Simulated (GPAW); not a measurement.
# MoI (F-43m) in GPAW: a series of runs

Runs on MoI. Level: PBE+U. Tasks: relaxation of cell and atoms.

All numbers are computed with GPAW 26.7.0; they aren't measurements. Logs are shortened: lines on timing, memory, paths and dates and some standing lists are left out, and cuts for length are marked. The log counts tension as positive stress, the text compression.

**1. The structure**

It takes space group F-43m (No. 216, cubic). Conventional cell: a = 6.358 Å, b = 6.358 Å, c = 6.358 Å, α = 90.00°, β = 90.00°, γ = 90.00°. Mo (site symmetry -43m) is surrounded by 4 I at 2.75 Å. Around I (site symmetry -43m) lie 4 Mo at 2.75 Å.

The cell was built by a generator and needn't be a form met in nature.

**2. Relaxation of cell and atoms, PBE+U**

Input file run.py:

```python
from ase import Atoms
from ase.filters import FrechetCellFilter
from ase.io import write
from ase.optimize import BFGS
from gpaw import GPAW, PW

atoms = Atoms(['Mo', 'I'],
              cell=[[0.0, 3.17885138, 3.17885138],
                    [3.17885138, 0.0, 3.17885138],
                    [3.17885138, 3.17885138, 0.0]],
              scaled_positions=[[0.0, 0.0, 0.0],
                                [0.75, 0.75, 0.75]],
              pbc=True)

calc = GPAW(mode=PW(600),
            xc='PBE',
            kpts={'size': (7, 7, 7), 'gamma': True},
            occupations={'name': 'fermi-dirac', 'width': 0.05},
            setups={'Mo': ':d,6.0'},
            nbands=21,
            convergence={'density': 1e-05, 'forces': 0.0001},
            maxiter=150,
            txt='gpaw.txt')
atoms.calc = calc
opt = BFGS(FrechetCellFilter(atoms), trajectory='relax.traj', logfile='-')
done = opt.run(fmax=0.02, steps=60)
calc.write('gs.gpw')
write('result.traj', atoms)
print('Converged:', done)
print('Cell:', atoms.cell.cellpar().round(4))
print('Volume:', round(atoms.get_volume(), 4))
print(atoms.get_scaled_positions().round(5))
```

Potentials or basis: GPAW PAW data sets (gpaw-data 1.2.1), pw.

Run with:

```console
$ OMP_NUM_THREADS=1 python run.py
```

gpaw.txt:

```text
__  _  _
 | _ |_)|_||  |
 |__||  | ||/\| - 26.7.0

Input parameters:
  mode=PW(ecut=600.0),
  convergence={'density': 1e-05, 'forces': 0.0001},
  kpts=MonkhorstPack(size=(7, 7, 7), gamma=True),
  maxiter=150,
  nbands=21,
  occupations=Occupations(name='fermi-dirac', width=0.05),
  setups={'Mo': ':d,6.0'},
  xc=XC(name='PBE')

Diagonalizing LCAO Hamiltonian
Converting LCAO to pw mode

                      I

       Mo

Atoms  # Å, Bohr magnetons
|   | symbol |        x |        y |        z |    initial magnetic moments |
|---|--------|----------|----------|----------|-----------------------------|
| 0 |     Mo | 0.000000 | 0.000000 | 0.000000 | ( 0.0000,  0.0000,  0.0000) |
| 1 |      I | 4.768277 | 4.768277 | 4.768277 | ( 0.0000,  0.0000,  0.0000) |

Unit cell  # Å
| periodic |        x |        y |        z |  lengths |    angles |
|----------|----------|----------|----------|----------|-----------|
|      yes | 0.000000 | 3.178851 | 3.178851 | 4.495575 | 60.000000 |
|      yes | 3.178851 | 0.000000 | 3.178851 | 4.495575 | 60.000000 |
|      yes | 3.178851 | 3.178851 | 0.000000 | 4.495575 | 60.000000 |

Number of symmetries: 24
Symmetry operations  # r_c * U_cc + t_c -> r_c
|    | kind |            matrix            |
|----|------|------------------------------|
|  0 |  E   |  1, 0, 0,  0, 1, 0,  0, 0, 1 |
|  1 |  σ   |  1, 0, 0,  0, 0, 1,  0, 1, 0 |
|  2 |  σ   |  1, 0,-1,  0, 1,-1,  0, 0,-1 |
|  3 |  C3  |  1, 0,-1,  0, 0,-1,  0, 1,-1 |
|  4 |  C3  |  1,-1, 0,  0,-1, 1,  0,-1, 0 |
|  5 |  σ   |  1,-1, 0,  0,-1, 0,  0,-1, 1 |
|  6 |  σ   |  0, 1, 0,  1, 0, 0,  0, 0, 1 |
|  7 |  C3  |  0, 1, 0,  0, 0, 1,  1, 0, 0 |
|  8 |  C2  |  0, 1,-1,  1, 0,-1,  0, 0,-1 |
|  9 |  S4  |  0, 1,-1,  0, 0,-1,  1, 0,-1 |
| 10 |  C3  |  0, 0, 1,  1, 0, 0,  0, 1, 0 |
| 11 |  σ   |  0, 0, 1,  0, 1, 0,  1, 0, 0 |
| 12 |  S4  |  0, 0,-1,  1, 0,-1,  0, 1,-1 |
| 13 |  C3  |  0, 0,-1,  0, 1,-1,  1, 0,-1 |
| 14 |  S4  |  0,-1, 1,  1,-1, 0,  0,-1, 0 |
| 15 |  C2  |  0,-1, 1,  0,-1, 0,  1,-1, 0 |
| 16 |  C3  |  0,-1, 0,  1,-1, 0,  0,-1, 1 |
| 17 |  S4  |  0,-1, 0,  0,-1, 1,  1,-1, 0 |
| 18 |  S4  | -1, 1, 0, -1, 0, 1, -1, 0, 0 |
| 19 |  C3  | -1, 1, 0, -1, 0, 0, -1, 0, 1 |
| 20 |  C3  | -1, 0, 1, -1, 1, 0, -1, 0, 0 |
| 21 |  S4  | -1, 0, 1, -1, 0, 0, -1, 1, 0 |
| 22 |  σ   | -1, 0, 0, -1, 1, 0, -1, 0, 1 |
| 23 |  C2  | -1, 0, 0, -1, 0, 1, -1, 1, 0 |
[... 175 lines left out ...]
|        ... |               |           |
|          3 |       -28.165 |     2.000 |
|          4 |        -8.647 |     2.000 |
|          5 |         1.715 |     2.000 |
|          6 |         1.715 |     2.000 |
|          7 |         1.715 |     2.000 |
|          8 |         2.196 |     2.000 |
[... 8 lines left out ...]
|         17 |        15.529 |     0.000 |
|         18 |        15.671 |     0.000 |
|        ... |               |           |
|         20 |        16.677 |     0.000 |

No gap
No difference between direct/indirect transitions

Stress tensor  # eV/Ang^3
|         x |         y |         z |
|-----------|-----------|-----------|
| -0.031467 |  0.000000 | -0.000000 |
|  0.000000 | -0.031467 | -0.000000 |
| -0.000000 | -0.000000 | -0.031467 |

Forces  # eV/Ang
|        x |       y |        z |
|----------|---------|----------|
| -0.00000 | 0.00000 | -0.00000 |  # Mo   0
|  0.00000 | 0.00000 |  0.00000 |  # I    1

Interpolating wave functions to new cell

                      I

       Mo

Atoms  # Å, Bohr magnetons
|   | symbol |         x |        y |         z |    initial magnetic moments |
|---|--------|-----------|----------|-----------|-----------------------------|
| 0 |     Mo | -0.000000 | 0.000000 | -0.000000 | ( 0.0000,  0.0000,  0.0000) |
| 1 |      I |  4.802829 | 4.802829 |  4.802829 | ( 0.0000,  0.0000,  0.0000) |

Unit cell  # Å
| periodic |         x |         y |        z |  lengths |    angles |
|----------|-----------|-----------|----------|----------|-----------|
|      yes | -0.000000 |  3.201886 | 3.201886 | 4.528150 | 60.000000 |
|      yes |  3.201886 | -0.000000 | 3.201886 | 4.528150 | 60.000000 |
|      yes |  3.201886 |  3.201886 | 0.000000 | 4.528150 | 60.000000 |

Number of symmetries: 24
Symmetry operations  # r_c * U_cc + t_c -> r_c
|    | kind |            matrix            |
|----|------|------------------------------|
|  0 |  E   |  1, 0, 0,  0, 1, 0,  0, 0, 1 |
|  1 |  σ   |  1, 0, 0,  0, 0, 1,  0, 1, 0 |
|  2 |  σ   |  1, 0,-1,  0, 1,-1,  0, 0,-1 |
|  3 |  C3  |  1, 0,-1,  0, 0,-1,  0, 1,-1 |
|  4 |  C3  |  1,-1, 0,  0,-1, 1,  0,-1, 0 |
|  5 |  σ   |  1,-1, 0,  0,-1, 0,  0,-1, 1 |
|  6 |  σ   |  0, 1, 0,  1, 0, 0,  0, 0, 1 |
|  7 |  C3  |  0, 1, 0,  0, 0, 1,  1, 0, 0 |
|  8 |  C2  |  0, 1,-1,  1, 0,-1,  0, 0,-1 |
|  9 |  S4  |  0, 1,-1,  0, 0,-1,  1, 0,-1 |
| 10 |  C3  |  0, 0, 1,  1, 0, 0,  0, 1, 0 |
| 11 |  σ   |  0, 0, 1,  0, 1, 0,  1, 0, 0 |
| 12 |  S4  |  0, 0,-1,  1, 0,-1,  0, 1,-1 |
| 13 |  C3  |  0, 0,-1,  0, 1,-1,  1, 0,-1 |
| 14 |  S4  |  0,-1, 1,  1,-1, 0,  0,-1, 0 |
| 15 |  C2  |  0,-1, 1,  0,-1, 0,  1,-1, 0 |
| 16 |  C3  |  0,-1, 0,  1,-1, 0,  0,-1, 1 |
| 17 |  S4  |  0,-1, 0,  0,-1, 1,  1,-1, 0 |
| 18 |  S4  | -1, 1, 0, -1, 0, 1, -1, 0, 0 |
| 19 |  C3  | -1, 1, 0, -1, 0, 0, -1, 0, 1 |
| 20 |  C3  | -1, 0, 1, -1, 1, 0, -1, 0, 0 |
| 21 |  S4  | -1, 0, 1, -1, 0, 0, -1, 1, 0 |
| 22 |  σ   | -1, 0, 0, -1, 1, 0, -1, 0, 1 |
| 23 |  C2  | -1, 0, 0, -1, 0, 1, -1, 1, 0 |
[... 173 lines left out ...]
|        ... |               |           |
|          3 |       -28.399 |     2.000 |
|          4 |        -8.790 |     2.000 |
|          5 |         1.551 |     2.000 |
|          6 |         1.551 |     2.000 |
|          7 |         1.551 |     2.000 |
|          8 |         1.969 |     2.000 |
[... 8 lines left out ...]
|         17 |        15.227 |     0.000 |
|         18 |        15.331 |     0.000 |
|        ... |               |           |
|         20 |        16.375 |     0.000 |

No gap
No difference between direct/indirect transitions

Stress tensor  # eV/Ang^3
|         x |         y |         z |
|-----------|-----------|-----------|
| -0.024464 |  0.000000 | -0.000000 |
|  0.000000 | -0.024464 | -0.000000 |
| -0.000000 | -0.000000 | -0.024464 |

Forces  # eV/Ang
|       x |       y |        z |
|---------|---------|----------|
| 0.00000 | 0.00000 | -0.00000 |  # Mo   0
| 0.00000 | 0.00000 | -0.00000 |  # I    1

Interpolating wave functions to new cell

                      I

       Mo

Atoms  # Å, Bohr magnetons
|   | symbol |        x |         y |         z |    initial magnetic moments |
|---|--------|----------|-----------|-----------|-----------------------------|
| 0 |     Mo | 0.000000 | -0.000000 | -0.000000 | ( 0.0000,  0.0000,  0.0000) |
| 1 |      I | 4.938759 |  4.938759 |  4.938759 | ( 0.0000,  0.0000,  0.0000) |

Unit cell  # Å
| periodic |         x |         y |        z |  lengths |    angles |
|----------|-----------|-----------|----------|----------|-----------|
|      yes | -0.000000 |  3.292506 | 3.292506 | 4.656307 | 60.000000 |
|      yes |  3.292506 | -0.000000 | 3.292506 | 4.656307 | 60.000000 |
|      yes |  3.292506 |  3.292506 | 0.000000 | 4.656307 | 60.000000 |

Number of symmetries: 24
Symmetry operations  # r_c * U_cc + t_c -> r_c
|    | kind |            matrix            |
|----|------|------------------------------|
|  0 |  E   |  1, 0, 0,  0, 1, 0,  0, 0, 1 |
|  1 |  σ   |  1, 0, 0,  0, 0, 1,  0, 1, 0 |
|  2 |  σ   |  1, 0,-1,  0, 1,-1,  0, 0,-1 |
|  3 |  C3  |  1, 0,-1,  0, 0,-1,  0, 1,-1 |
|  4 |  C3  |  1,-1, 0,  0,-1, 1,  0,-1, 0 |
|  5 |  σ   |  1,-1, 0,  0,-1, 0,  0,-1, 1 |
|  6 |  σ   |  0, 1, 0,  1, 0, 0,  0, 0, 1 |
|  7 |  C3  |  0, 1, 0,  0, 0, 1,  1, 0, 0 |
|  8 |  C2  |  0, 1,-1,  1, 0,-1,  0, 0,-1 |
|  9 |  S4  |  0, 1,-1,  0, 0,-1,  1, 0,-1 |
| 10 |  C3  |  0, 0, 1,  1, 0, 0,  0, 1, 0 |
| 11 |  σ   |  0, 0, 1,  0, 1, 0,  1, 0, 0 |
| 12 |  S4  |  0, 0,-1,  1, 0,-1,  0, 1,-1 |
| 13 |  C3  |  0, 0,-1,  0, 1,-1,  1, 0,-1 |
| 14 |  S4  |  0,-1, 1,  1,-1, 0,  0,-1, 0 |
| 15 |  C2  |  0,-1, 1,  0,-1, 0,  1,-1, 0 |
| 16 |  C3  |  0,-1, 0,  1,-1, 0,  0,-1, 1 |
| 17 |  S4  |  0,-1, 0,  0,-1, 1,  1,-1, 0 |
| 18 |  S4  | -1, 1, 0, -1, 0, 1, -1, 0, 0 |
| 19 |  C3  | -1, 1, 0, -1, 0, 0, -1, 0, 1 |
| 20 |  C3  | -1, 0, 1, -1, 1, 0, -1, 0, 0 |
| 21 |  S4  | -1, 0, 1, -1, 0, 0, -1, 1, 0 |
| 22 |  σ   | -1, 0, 0, -1, 1, 0, -1, 0, 1 |
| 23 |  C2  | -1, 0, 0, -1, 0, 1, -1, 1, 0 |
[... 174 lines left out ...]
|        ... |               |           |
|          3 |       -29.293 |     2.000 |
|          4 |        -9.315 |     2.000 |
|          5 |         0.953 |     2.000 |
|          6 |         0.953 |     2.000 |
|          7 |         0.953 |     2.000 |
|          8 |         1.105 |     2.000 |
[... 8 lines left out ...]
|         17 |        14.066 |     0.000 |
|         18 |        14.088 |     0.000 |
|        ... |               |           |
|         20 |        15.252 |     0.000 |

No gap
No difference between direct/indirect transitions

Stress tensor  # eV/Ang^3
|         x |         y |         z |
|-----------|-----------|-----------|
| -0.004309 |  0.000000 | -0.000000 |
|  0.000000 | -0.004309 | -0.000000 |
| -0.000000 | -0.000000 | -0.004309 |

Forces  # eV/Ang
|        x |        y |        z |
|----------|----------|----------|
| -0.00000 | -0.00000 | -0.00000 |  # Mo   0
| -0.00000 | -0.00000 | -0.00000 |  # I    1

Interpolating wave functions to new cell

                       I

       Mo

Atoms  # Å, Bohr magnetons
|   | symbol |        x |         y |         z |    initial magnetic moments |
|---|--------|----------|-----------|-----------|-----------------------------|
| 0 |     Mo | 0.000000 | -0.000000 | -0.000000 | ( 0.0000,  0.0000,  0.0000) |
| 1 |      I | 4.971521 |  4.971521 |  4.971521 | ( 0.0000,  0.0000,  0.0000) |

Unit cell  # Å
| periodic |         x |         y |        z |  lengths |    angles |
|----------|-----------|-----------|----------|----------|-----------|
|      yes | -0.000000 |  3.314348 | 3.314348 | 4.687195 | 60.000000 |
|      yes |  3.314348 | -0.000000 | 3.314348 | 4.687195 | 60.000000 |
|      yes |  3.314348 |  3.314348 | 0.000000 | 4.687195 | 60.000000 |

Number of symmetries: 24
Symmetry operations  # r_c * U_cc + t_c -> r_c
|    | kind |            matrix            |
|----|------|------------------------------|
|  0 |  E   |  1, 0, 0,  0, 1, 0,  0, 0, 1 |
|  1 |  σ   |  1, 0, 0,  0, 0, 1,  0, 1, 0 |
|  2 |  σ   |  1, 0,-1,  0, 1,-1,  0, 0,-1 |
|  3 |  C3  |  1, 0,-1,  0, 0,-1,  0, 1,-1 |
|  4 |  C3  |  1,-1, 0,  0,-1, 1,  0,-1, 0 |
|  5 |  σ   |  1,-1, 0,  0,-1, 0,  0,-1, 1 |
|  6 |  σ   |  0, 1, 0,  1, 0, 0,  0, 0, 1 |
|  7 |  C3  |  0, 1, 0,  0, 0, 1,  1, 0, 0 |
|  8 |  C2  |  0, 1,-1,  1, 0,-1,  0, 0,-1 |
|  9 |  S4  |  0, 1,-1,  0, 0,-1,  1, 0,-1 |
| 10 |  C3  |  0, 0, 1,  1, 0, 0,  0, 1, 0 |
| 11 |  σ   |  0, 0, 1,  0, 1, 0,  1, 0, 0 |
| 12 |  S4  |  0, 0,-1,  1, 0,-1,  0, 1,-1 |
| 13 |  C3  |  0, 0,-1,  0, 1,-1,  1, 0,-1 |
| 14 |  S4  |  0,-1, 1,  1,-1, 0,  0,-1, 0 |
| 15 |  C2  |  0,-1, 1,  0,-1, 0,  1,-1, 0 |
| 16 |  C3  |  0,-1, 0,  1,-1, 0,  0,-1, 1 |
| 17 |  S4  |  0,-1, 0,  0,-1, 1,  1,-1, 0 |
| 18 |  S4  | -1, 1, 0, -1, 0, 1, -1, 0, 0 |
| 19 |  C3  | -1, 1, 0, -1, 0, 0, -1, 0, 1 |
| 20 |  C3  | -1, 0, 1, -1, 1, 0, -1, 0, 0 |
| 21 |  S4  | -1, 0, 1, -1, 0, 0, -1, 1, 0 |
| 22 |  σ   | -1, 0, 0, -1, 1, 0, -1, 0, 1 |
| 23 |  C2  | -1, 0, 0, -1, 0, 1, -1, 1, 0 |
[... 173 lines left out ...]
|        ... |               |           |
|          3 |       -29.491 |     2.000 |
|          4 |        -9.434 |     2.000 |
|          5 |         0.818 |     2.000 |
|          6 |         0.818 |     2.000 |
|          7 |         0.818 |     2.000 |
|          8 |         0.912 |     2.000 |
[... 8 lines left out ...]
|         17 |        13.799 |     0.000 |
|         18 |        13.810 |     0.000 |
|        ... |               |           |
|         20 |        14.999 |     0.000 |

No gap
No difference between direct/indirect transitions

Stress tensor  # eV/Ang^3
|         x |         y |         z |
|-----------|-----------|-----------|
| -0.000144 | -0.000000 | -0.000000 |
| -0.000000 | -0.000144 |  0.000000 |
| -0.000000 |  0.000000 | -0.000144 |

Forces  # eV/Ang
|       x |       y |        z |
|---------|---------|----------|
| 0.00000 | 0.00000 |  0.00000 |  # Mo   0
| 0.00000 | 0.00000 | -0.00000 |  # I    1

# Writing to gs.gpw (mode='')
```

It took 92 s on 1 thread of Arm Neoverse V1, shared host; peak memory 0.23 GiB.

Results:

* Free energy: -6.4685 eV
* Relaxed volume: 36.41 Å³/atom
* Relaxed cell: a = 4.687 Å, b = 4.687 Å, c = 4.687 Å, α = 60.00°, β = 60.00°, γ = 60.00°
* Space group after relaxing (to 0.05 Å): F-43m (No. 216)
* Energy gained by relaxing: 59.3 meV/atom
* Ionic steps: 4
* Pressure after relaxing: 0.0 GPa
* Band gap on the k mesh: none (metal or under the smearing width)

Step by step:
```csv
step,energy change (eV),largest force (eV/Å),pressure (GPa),volume (Å³)
1,0.0000,0.0000,5.04,64.25
2,-0.0384,0.0000,3.92,65.65
3,-0.1152,0.0000,0.69,71.39
4,-0.1187,0.0000,0.02,72.82
```

Final structure:
```
Mo I
1.0
     0.00000    3.31435    3.31435
     3.31435    0.00000    3.31435
     3.31435    3.31435    0.00000
Mo I
1 1
Cartesian
  0.0000 0.0000 0.0000
  4.9715 4.9715 4.9715
```

Caveat: the real-space grid changes only in steps as the cell moves; an odd number of electrons without spin polarisation forces a metal; a magnetic or distorted state may lie lower; U without spin polarisation on a metal has little footing. Spin-orbit coupling is left out, which matters for the levels of I.

**3. Relaxation of cell and atoms, PBE+U**

Input file run.py:

```python
from ase.filters import FrechetCellFilter
from ase.io import read, write
from ase.optimize import BFGS
from gpaw import GPAW, PW

atoms = read('MoI.xyz')

calc = GPAW(mode=PW(600),
            xc='PBE',
            kpts={'size': (7, 7, 7), 'gamma': True},
            occupations={'name': 'fermi-dirac', 'width': 0.05},
            setups={'Mo': ':d,8.0'},
            nbands=21,
            convergence={'density': 1e-05, 'forces': 0.0001},
            maxiter=150,
            txt='gpaw.txt')
atoms.calc = calc
opt = BFGS(FrechetCellFilter(atoms), trajectory='relax.traj', logfile='-')
done = opt.run(fmax=0.02, steps=60)
calc.write('gs.gpw')
write('result.traj', atoms)
print('Converged:', done)
print('Cell:', atoms.cell.cellpar().round(4))
print('Volume:', round(atoms.get_volume(), 4))
print(atoms.get_scaled_positions().round(5))
```

Input file MoI.xyz:

```xyz
2
Lattice="0.0000000000 3.1788513800 3.1788513800 3.1788513800 0.0000000000 3.1788513800 3.1788513800 3.1788513800 0.0000000000" Properties=species:S:1:pos:R:3 pbc="T T T"
Mo     0.0000000000      0.0000000000      0.0000000000
I      4.7682770700      4.7682770700      4.7682770700
```

Potentials or basis: GPAW PAW data sets (gpaw-data 1.2.1), pw.

Run with:

```console
$ OMP_NUM_THREADS=1 python run.py
```

It took 2.4 min on 1 thread of Arm Neoverse V1, shared host; peak memory 0.23 GiB.

Results (log left out):

```yaml
Free_energy: -6.7129 eV
Relaxed_volume: 42.15 Å³/atom
Relaxed_cell: a = 4.922 Å, b = 4.922 Å, c = 4.922 Å, α = 60.00°, β = 60.00°, γ = 60.00°
Space_group_after_relaxing_to_0.05_Å: F-43m (No. 216)
Energy_gained_by_relaxing: 186.1 meV/atom
Ionic_steps: 6
Pressure_after_relaxing: -0.1 GPa
Band_gap_on_the_k_mesh: none (metal or under the smearing width)
```

Step by step:
| step | energy change (eV) | largest force (eV/Å) | pressure (GPa) | volume (Å³) |
| --- | --- | --- | --- | --- |
| 1 | 0.0000 | 0.0000 | 9.12 | 64.25 |
| 2 | -0.1277 | 0.0000 | 6.85 | 66.81 |
| 3 | -0.3467 | 0.0000 | 1.28 | 76.82 |
| 4 | -0.3622 | 0.0000 | 0.60 | 79.82 |
| 5 | -0.3708 | 0.0000 | 0.19 | 82.82 |
| 6 | -0.3722 | 0.0000 | -0.07 | 84.30 |

Final structure:
```
Mo I
1.0
     0.00000    3.48019    3.48019
     3.48019    0.00000    3.48019
     3.48019    3.48019    0.00000
Mo I
1 1
Direct
  0.00000 0.00000 0.00000
  0.75000 0.75000 0.75000
```

Levels at points of the mesh, in eV from the Fermi level:
| k point | band 9 | band 10 | band 11 | band 12 | band 13 | band 14 |
| --- | --- | --- | --- | --- | --- | --- |
| (0.00, 0.00, 0.00) | -5.17 | -5.17 | -1.61 | 2.99 | 2.99 | 2.99 |

Caveat: the real-space grid changes only in steps as the cell moves; the volume moved by over 15 % at a fixed basis, so the end points are rough; an odd number of electrons without spin polarisation forces a metal; a magnetic or distorted state may lie lower; U without spin polarisation on a metal has little footing. The run has no spin-orbit coupling, so splittings on I are missing.
